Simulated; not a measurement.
# ZrSn3O8: the cell at several levels of theory, part 3 of 3

The system is ZrSn3O8 built on the cubic fluorite host prototype, a generated structure that needn't be the ground state.

Plane waves. The steps go on from the part before.

## 4. Relaxation with PBEsol

Start: the result of step 2.

input.yaml reads:

```yaml
crystal:
  lattice:
    - [3.6911050156, -5.1405222839, 0.0]
    - [3.6911050156, 5.1405222839, 0.0]
    - [0.0, 0.0, 3.5801615461]
  atoms:
    - { symbol: Sn, position: [0.0, 0.0, 0.0] }
    - { symbol: O, position: [0.3748717276, 0.6251282724, 0.5] }
    - { symbol: O, position: [0.1257632662, 0.8742367338, 0.5] }
    - { symbol: Sn, position: [0.5, 0.0, 0.5] }
    - { symbol: O, position: [0.8743684354, 0.6253733019, 0.0] }
    - { symbol: O, position: [0.6253733019, 0.8743684354, 0.0] }
    - { symbol: Sn, position: [0.0, 0.5, 0.5] }
    - { symbol: O, position: [0.3746266981, 0.1256315646, 0.0] }
    - { symbol: O, position: [0.1256315646, 0.3746266981, 0.0] }
    - { symbol: Zr, position: [0.5, 0.5, 0.0] }
    - { symbol: O, position: [0.8742367338, 0.1257632662, 0.5] }
    - { symbol: O, position: [0.6251282724, 0.3748717276, 0.5] }
kpoints:
  mp_grid: { grid: [4, 4, 6] }
hamiltonian:
  xc: pbesol
scf:
  occupations: { method: fermi_dirac, width: 0.02 }
relax:
  f_tol: 0.005
  cell: {}
output:
  write_density: true
  write_potential: true
  elf: true
  volumetric_format: npy
```

What it wrote:

```text
Engine: dft, x86_64-unknown-linux-gnu
Pseudopotentials: kind: paw
Pseudopotential: Sn, paw, valence charge 14, recommended cutoff 420 eV (normal), Sn.paw
Pseudopotential: O, paw, valence charge 6, recommended cutoff 420 eV (normal), O.paw
Pseudopotential: Zr, paw, valence charge 12, recommended cutoff 420 eV (normal), Zr.paw
Functional definition: PBEsol
  exchange = pbesol_x
  correlation = pbesol_c
Crystal: 12 atoms, lattice volume = 135.861 Å³
Basis set: ecut = 420 eV, 2627 PW (Γ), exchange–correlation on 90×90×48 points (8 copies of the dense FFT grid, shifted against one another)
Bands: 63, of which v1, the nominal top of the filled ones, is band 51 counted from 1 (50 counted from 0)
Symmetry: 8 space group operations
Space group: Cmmm (ITA 65), of the structure as read, at distance tolerance 5.1e-5 Å
k-points: 28 of 96
Non-local potential: Sn, projectors of the file, l = 0: 2, l = 1: 2, l = 2: 2, l = 3: 2
Non-local potential: O, projectors of the file, l = 0: 2, l = 1: 2, l = 2: 1
Non-local potential: Zr, projectors of the file, l = 0: 3, l = 1: 2, l = 2: 2, l = 3: 2
PAW form: soft (Blöchl's): semilocal exchange-correlation on the pseudo side does not see the compensation charge
PAW frozen core: Sn, regenerated for the run's functional, and the local potential with it (the file was generated under x = pbe(κ = 0.804, μ = 0.2195149727645171), c = pbe(β = 0.06672455060314922))
PAW frozen core: O, regenerated for the run's functional, and the local potential with it (the file was generated under x = pbe(κ = 0.804, μ = 0.2195149727645171), c = pbe(β = 0.06672455060314922))
PAW frozen core: Zr, regenerated for the run's functional, and the local potential with it (the file was generated under x = pbe(κ = 0.804, μ = 0.2195149727645171), c = pbe(β = 0.06672455060314922))
PAW one-centre angular grid: Sn, 590 points (default); XC on 64 Gauss nodes
PAW one-centre angular grid: O, 110 points (default); XC on 64 Gauss nodes
PAW one-centre angular grid: Zr, 590 points (default); XC on 64 Gauss nodes
Initial density: superposition of atomic densities (neutral atoms: chi_scale 0, normalization atom), corrected by the library's trained network
Initial wavefunctions: pseudopotential atomic-orbital guess
Functional: x = pbesol(κ = 0.804, μ = 0.12345679012345678), c = pbesol(β = 0.046)
SCF iter   1: F=—  HF=-26467.921675 eV  |F-HF|=—  |Δ(HF+E_count)|=         —  Δρ=1.35e-2  dr2=1.80e-1  ethr=1.77e-3  ⟨swp⟩=6.0  Hψ=6727  notcnv=0
preconditioner: auto → Resta (q_TF=auto, 2.601 Å⁻¹)  ε∞=4.2  [insulator: Δε(μ)=0.599 eV  Ē_g=17.681 eV  σ=0.020 eV  W_gap=1.00  n_scr=36 (ndim 8)  ℏωp=31.9 eV  f_vac=0.035  D(μ)=0.00/eV (n_scr^D=0)  ε∞_Penn≈4.2]
SCF iter   2: F=—  HF=-26467.870923 eV  |F-HF|=—  |Δ(HF+E_count)|=   5.08e-2  Δρ=2.93e-3  dr2=9.30e-3  ethr=1.76e-4  ⟨swp⟩=2.0  Hψ=2806  notcnv=0  defer=196
SCF iter   3: F=—  HF=-26467.869097 eV  |F-HF|=—  |Δ(HF+E_count)|=   1.83e-3  Δρ=1.44e-3  dr2=2.06e-3  ethr=9.11e-6  ⟨swp⟩=2.1  Hψ=2970  notcnv=0  defer=196
SCF iter   4: F=—  HF=-26467.869127 eV  |F-HF|=—  |Δ(HF+E_count)|=   2.96e-5  Δρ=5.88e-4  dr2=3.77e-4  ethr=2.02e-6  ⟨swp⟩=3.0  Hψ=3072  notcnv=0  defer=196
SCF iter   5: F=—  HF=-26467.868681 eV  |F-HF|=—  |Δ(HF+E_count)|=   4.46e-4  Δρ=2.70e-4  dr2=8.27e-5  ethr=3.69e-7  ⟨swp⟩=2.0  Hψ=2405  notcnv=0  defer=196
SCF iter   6: F=—  HF=-26467.868872 eV  |F-HF|=—  |Δ(HF+E_count)|=   1.91e-4  Δρ=7.80e-5  dr2=7.77e-6  ethr=8.11e-8  ⟨swp⟩=2.0  Hψ=2117  notcnv=0  defer=196
SCF iter   7: F=—  HF=-26467.868875 eV  |F-HF|=—  |Δ(HF+E_count)|=   3.28e-6  Δρ=4.69e-5  dr2=2.86e-6  ethr=7.62e-9  ⟨swp⟩=2.0  Hψ=2380  notcnv=0  defer=196
SCF iter   8: F=—  HF=-26467.868875 eV  |F-HF|=—  |Δ(HF+E_count)|=   9.29e-8  Δρ=1.05e-5  dr2=1.98e-7  ethr=2.80e-9  ⟨swp⟩=2.0  Hψ=2369  notcnv=0  defer=196
SCF iter   9: F=-26467.868875 eV  HF=-26467.868875 eV  |F-HF|=2.08e-8  |Δ(HF+E_count)|=   1.99e-7  Δρ=2.83e-6  dr2=1.49e-8  ethr=9.80e-11  ⟨swp⟩=10.5  Hψ=12511  notcnv=0
SCF 1 converged in 9 iterations: F = -26467.868875 eV  dr2 = 1.49e-8
relax step   1: F+E_penalty+E_count = -26467.86887546 eV  Δ(F+E_penalty+E_count) = +0.000e0 eV  max|allowed force component| = 2.222e-2 eV/Å  Δτ_max = 0.0000 Å  P = -6.729 GPa  Ω = 135.861 Å³  (9 SCF iters, dr2 threshold 1.00e-7 eV, accepted)
[... from here on, the SCF cycles and remarks between the steps are left out ...]
relax step   2: F+E_penalty+E_count = -26467.98871047 eV  Δ(F+E_penalty+E_count) = -1.198e-1 eV  max|allowed force component| = 6.771e-2 eV/Å  Δτ_max = 0.0025 Å  P = +1.060 GPa  Ω = 130.977 Å³  energy of the carried Pulay correction = +2.981e-2 eV  (8 SCF iters, dr2 threshold 1.20e-6 eV, accepted)
relax step   3: F+E_penalty+E_count = -26467.98761117 eV  Δ(F+E_penalty+E_count) = +1.099e-3 eV  max|allowed force component| = 1.955e-2 eV/Å  Δτ_max = 0.0047 Å  P = -0.048 GPa  Ω = 131.590 Å³  energy of the carried Pulay correction = +2.601e-2 eV  (6 SCF iters, dr2 threshold 1.20e-6 eV, accepted)
relax step   4: F+E_penalty+E_count = -26467.98778416 eV  Δ(F+E_penalty+E_count) = -1.730e-4 eV  max|allowed force component| = 4.014e-3 eV/Å  Δτ_max = 0.0010 Å  P = -0.010 GPa  Ω = 131.569 Å³  energy of the carried Pulay correction = +2.614e-2 eV  (4 SCF iters, dr2 threshold 2.39e-8 eV, accepted)
relax step   5: F+E_penalty+E_count = -26467.98784482 eV  Δ(F+E_penalty+E_count) = -6.066e-5 eV  max|allowed force component| = 4.599e-4 eV/Å  Δτ_max = 0.0001 Å  P = -0.002 GPa  Ω = 131.561 Å³  energy of the carried Pulay correction = +2.619e-2 eV  (5 SCF iters, dr2 threshold 1.13e-8 eV, accepted)
relax step   6: F+E_penalty+E_count = -26467.96546673 eV  Δ(F+E_penalty+E_count) = +2.238e-2 eV  max|allowed force component| = 2.284e-4 eV/Å  Δτ_max = 0.0000 Å  P = -0.258 GPa  Ω = 131.561 Å³  stress off target by 2.77e-1 GPa  SCF on the basis re-selected at this cell (its energy is not comparable with the rows above)  (7 SCF iters)
relax step   7: F+E_penalty+E_count = -26467.96655946 eV  Δ(F+E_penalty+E_count) = -1.093e-3 eV  max|allowed force component| = 1.293e-3 eV/Å  Δτ_max = 0.0002 Å  P = -0.002 GPa  Ω = 131.408 Å³  energy of the carried Pulay correction = +9.616e-4 eV  (5 SCF iters, dr2 threshold 1.91e-7 eV, accepted)
relax step   8: F+E_penalty+E_count = -26467.96543446 eV  Δ(F+E_penalty+E_count) = +1.125e-3 eV  max|allowed force component| = 1.279e-3 eV/Å  Δτ_max = 0.0000 Å  P = -0.009 GPa  Ω = 131.408 Å³  stress off target by 2.02e-2 GPa  SCF on the basis re-selected at this cell (its energy is not comparable with the rows above)  (6 SCF iters)
basis re-selected at this cell: Δ(F+E_penalty+E_count) = +1.125e-3 eV, ΔP = -0.007 GPa vs the last step (what re-selecting the basis moved, of the pressure what is left beyond the Pulay correction that the steps carried, after the strain that the cell walked since its last selection, with what the two solves' SCF thresholds leave and, on support functions, any second-order correction that the steps lacked; it is no measure of the basis error at this ecutwfc). This SCF's stress stands 2.02e-2 GPa from its target on what of the cell is left free (relax.cell.stress_tol is 5.00e-2 GPa) and its largest allowed force component is 1.28e-3 eV/Å (relax.f_tol is 5.00e-3 eV/Å): within both
SCF converged after 6 iterations
Free energy (F): -26467.965434 eV
Harris-Foulkes:  -26467.965434 eV  (|F-HF|=2.18e-11)
Internal energy: -26467.965434 eV  (E = F + TS)
E sigma→0 (E₀):  -26467.965434 eV
Fermi energy:    12.093664 eV
--- Per-component energies (eV) ---
  E_band       = -104.331197
  E_kinetic    = 2309.876358
  E_local      = -4734.225254  (includes V_loc(G=0)·N_el)
  E_nonlocal   = 381.486848
  E_hartree    = 2323.192279
  E_xc         = -1876.438707
  E_vxc        = -1226.394599  (∫ρ·V_xc dr)
  E_paw        = -16346.310993  (= ΣΔE_a)
  E_vpaw       = -1481.478606  (= ΣTr[D̂ρ^β])
  E_aug_tail   = 0.019596  (compensation charges beyond the density's cutoff)
  E_ewald      = -8526.868106
  E_core_change = 1.302543  (= ΣΔE_core)
  E_smearing   = -0.000000  (= −TS)
  E_closure    = -0.000000  (closes the sum)
  Σ components = -26467.965434   (vs F -26467.965434, Δ=0.00e0)
--- Forces (eV/Å), atoms counted from 1 ---
  atom   1  Sn     0.00000000     0.00000000     0.00000000
  atom   2  O      0.00000000     0.00005618     0.00000000
  atom   3  O      0.00000000    -0.00127852     0.00000000
  atom   4  Sn     0.00000000     0.00000000     0.00000000
  atom   5  O      0.00065376     0.00073234     0.00000000
  atom   6  O      0.00065376    -0.00073234     0.00000000
  atom   7  Sn     0.00000000    -0.00000000     0.00000000
  atom   8  O     -0.00065376     0.00073234     0.00000000
  atom   9  O     -0.00065376    -0.00073234     0.00000000
  atom  10  Zr     0.00000000     0.00000000     0.00000000
  atom  11  O      0.00000000     0.00127852     0.00000000
  atom  12  O      0.00000000    -0.00005618     0.00000000
  max |Σ_I F_I| component: 0.00e0 eV/Å
--- Stress (GPa, compression-positive) ---
       -0.020210       0.000000       0.000000
        0.000000       0.007099       0.000000
        0.000000       0.000000      -0.012557
  P = ⅓ Tr σ = -0.0086 GPa (-0.086 kbar)
--- Band table (eV; the first three rows and the last of 28) ---
  k-point 0: bands = ["-36.3108", "-14.5658", "-14.5129", "-14.3045", "-9.3778", "-9.1865", "-9.1666", "-8.8345", "-8.8312", "-8.8200", "-8.8029", "-8.7654", "-8.7618", "-8.7448", "-8.6914", "-8.6808", "-8.6718", "-8.6643", "-8.6424", "-7.6921", "-6.0255", "-5.4431", "-5.3724", "-5.2662", "-5.0825", "-4.1468", "-4.0120", "3.5656", "5.6799", "6.3318", "6.5034", "7.3825", "7.3890", "7.6628", "7.7606", "7.7671", "7.9844", "8.2095", "8.6651", "8.8216", "9.0231", "9.0503", "9.1506", "9.2141", "9.3456", "10.5530", "10.6196", "10.6582", "11.1948", "11.2671", "11.5227", "12.5580", "14.4111", "15.8741", "16.3863", "16.8314", "18.5835", "18.8923", "18.9443", "19.1191", "19.3313", "19.5459", "19.8586"]
[... 3 lines left out ...]
--- Relaxed structure (6 steps of the walk, 6 accepted, 2 SCFs on fresh bases) ---
  F+E_penalty+E_count = -26467.96543446 eV   max|allowed force component| = 1.279e-3 eV/Å   (the final SCF, on the basis selected at the relaxed cell)
  cell:  # Å, volume = 131.4079 Å³
    - [3.646656695874852, -5.083351289912732, 0.0]
    - [3.646656695874852, 5.083351289912732, 0.0]
    - [0.0, 0.0, 3.544429410866113]
  atoms:
    - { symbol: Sn, position: [-9.795009456543621e-21, -1.0399186873105559e-20, 0.0] }
    - { symbol: O, position: [0.374487905997766, 0.6255120940022341, 0.5] }
    - { symbol: O, position: [0.12579673828888527, 0.8742032617111147, 0.5] }
    - { symbol: Sn, position: [0.5, 0.0, 0.5] }
    - { symbol: O, position: [0.8747867891352701, 0.6257187129277599, 0.0] }
    - { symbol: O, position: [0.6257187129277599, 0.8747867891352701, 0.0] }
    - { symbol: Sn, position: [0.0, 0.5, 0.5] }
    - { symbol: O, position: [0.3742812870722402, 0.12521321086472997, 0.0] }
    - { symbol: O, position: [0.12521321086472997, 0.3742812870722402, 0.0] }
    - { symbol: Zr, position: [0.5, 0.5, 0.0] }
    - { symbol: O, position: [0.8742032617111147, 0.12579673828888527, 0.5] }
    - { symbol: O, position: [0.6255120940022341, 0.374487905997766, 0.5] }
```

It took 21 s on 1 × NVIDIA H100 80GB HBM3 with 2 threads of AMD EPYC 7R13 (Zen 3), shared host; peak host memory 1.2 GiB.

Step by step:

| step | energy change (meV/atom) | largest force (eV/Å) | pressure (GPa) | volume (Å³/atom) |
| --- | --- | --- | --- | --- |
| 1 | 0.0 | 0.0222 | -6.73 | 11.322 |
| 2 | -10.0 | 0.0677 | 1.06 | 10.915 |
| 3 | -9.9 | 0.0196 | -0.05 | 10.966 |
| 4 | -9.9 | 0.0040 | -0.01 | 10.964 |
| 5 | -9.9 | 0.0005 | 0.00 | 10.963 |
| 6 | -8.0 | 0.0002 | -0.26 | 10.963 |
| 7 | -8.1 | 0.0013 | 0.00 | 10.951 |
| 8 | -8.0 | 0.0013 | -0.01 | 10.951 |

Steps 6, 8 solve the same cell on a plane-wave basis chosen anew, so the energy can jump there without a move.

The table lists every geometry solved, with passes on a fresh basis, whose energies don't compare exactly with the rows above.

```
                       before   after   change
                a (Å)   7.382   7.293  -1.20 %
                b (Å)  10.281  10.167  -1.11 %
                c (Å)   3.580   3.544  -1.00 %
     volume (Å³/atom)  11.322  10.951  -3.28 %
shortest distance (Å)   2.204   2.184  -0.95 %
          space group    Cmmm    Cmmm     same
```

The maps below are laid out on this run's own conventional cell (a, b, c = 7.293, 10.167, 3.544 Å).

Density in a lattice plane of the grid's cell (edges 7.29 and 10.17 Å, at 0.000 of the third edge), which holds Sn and O and Zr.

Values in e/Å³, 12 rows by 8 columns:
```
 0.99  0.52  4.02  0.53  1.17  0.53  4.02  0.52
 0.05  0.31  3.86  0.31  0.05  0.31  3.86  0.31
 0.02  0.07  0.20  0.07  0.02  0.07  0.20  0.07
 0.05  0.31  3.86  0.31  0.05  0.31  3.86  0.31
 1.17  0.53  4.02  0.52  0.99  0.52  4.02  0.53
 2.62  0.92  0.20  0.75 16.98  0.75  0.20  0.92
 1.17  0.53  4.02  0.52  0.99  0.52  4.02  0.53
 0.05  0.31  3.86  0.31  0.05  0.31  3.86  0.31
 0.02  0.07  0.20  0.07  0.02  0.07  0.20  0.07
 0.05  0.31  3.86  0.31  0.05  0.31  3.86  0.31
 0.99  0.52  4.02  0.53  1.17  0.53  4.02  0.52
16.98  0.75  0.20  0.92  2.62  0.92  0.20  0.75
```
Columns run along the first of these edges and rows up along the second, over one cell in 8 and 12 even steps from the bottom left corner. Atoms in the plane (fractional): Sn at (0.00, 0.00), Sn at (0.50, 0.50), O at (0.25, 0.38), O at (0.75, 0.88), O at (0.25, 0.62), O at (0.75, 0.12), O at (0.25, 0.88), O at (0.75, 0.38), O at (0.25, 0.12), O at (0.75, 0.62), Zr at (0.00, 0.50), Zr at (0.50, 0.00).

ELF in the same plane.

Ten even steps from ' ' (0.00) to '@' (0.83):
```
  ..::++%%%%++==@@%%@@==++%%%%++::..
::..==@@##%%@@--..--..--@@%%##@@==..
    ++@@####@@++      ++@@####@@++  
    ::**%%##++::      ::++##%%**::  
                                    
    ::++##%%**::      ::**%%##++::  
    ++@@####@@++      ++@@####@@++  
--..--@@%%##@@==..::..==@@##%%@@--..
%%@@==++%%%%++::..  ..::++%%%%++==@@
  ####..    ..::      ::..    ..####
%%@@==++%%%%++::..  ..::++%%%%++==@@
--..--@@%%##@@==..::..==@@##%%@@--..
    ++@@####@@++      ++@@####@@++  
    ::++##%%**::      ::**%%##++::  
                                    
    ::**%%##++::      ::++##%%**::  
    ++@@####@@++      ++@@####@@++  
::..==@@##%%@@--..--..--@@%%##@@==..
  ..::++%%%%++==@@%%@@==++%%%%++::..
    ::..    ..####  ####..    ..::  
```
Columns run along the first of these edges and rows up along the second, over one cell in 18 and 20 even steps from the bottom left corner. Atoms in the plane (fractional): Sn at (0.00, 0.00), Sn at (0.50, 0.50), O at (0.25, 0.38), O at (0.75, 0.88), O at (0.25, 0.62), O at (0.75, 0.12), O at (0.25, 0.88), O at (0.75, 0.38), O at (0.25, 0.12), O at (0.75, 0.62), Zr at (0.00, 0.50), Zr at (0.50, 0.00).

Both are smooth fields of the valence electrons: close to the nuclei they are not physical.

Maxima of ELF outside the ion cores: 0.84 in the shell around O, 0.6 Å from O.

## 5. Results

What follows sums up all 3 parts.

| level | a (Å) | b (Å) | c (Å) | volume (Å³/atom) | space group | SCF geometries |
| --- | --- | --- | --- | --- | --- | --- |
| PBE | 7.382 | 10.281 | 3.580 | 11.322 | Cmmm | 15 |
| r2SCAN | 7.261 | 10.154 | 3.550 | 10.907 | Cmmm | 7 |
| PBEsol | 7.293 | 10.167 | 3.544 | 10.951 | Cmmm | 8 |

In words: The first relaxation changed the volume by +34.1 % from the start. The volume runs from r2SCAN (least) to PBE (most), a spread of 3.8 %, or 1.3 % in length if all axes shared it alike. The meshes differ: PBE 4×4×8, r2SCAN 4×4×6, PBEsol 4×4×6.
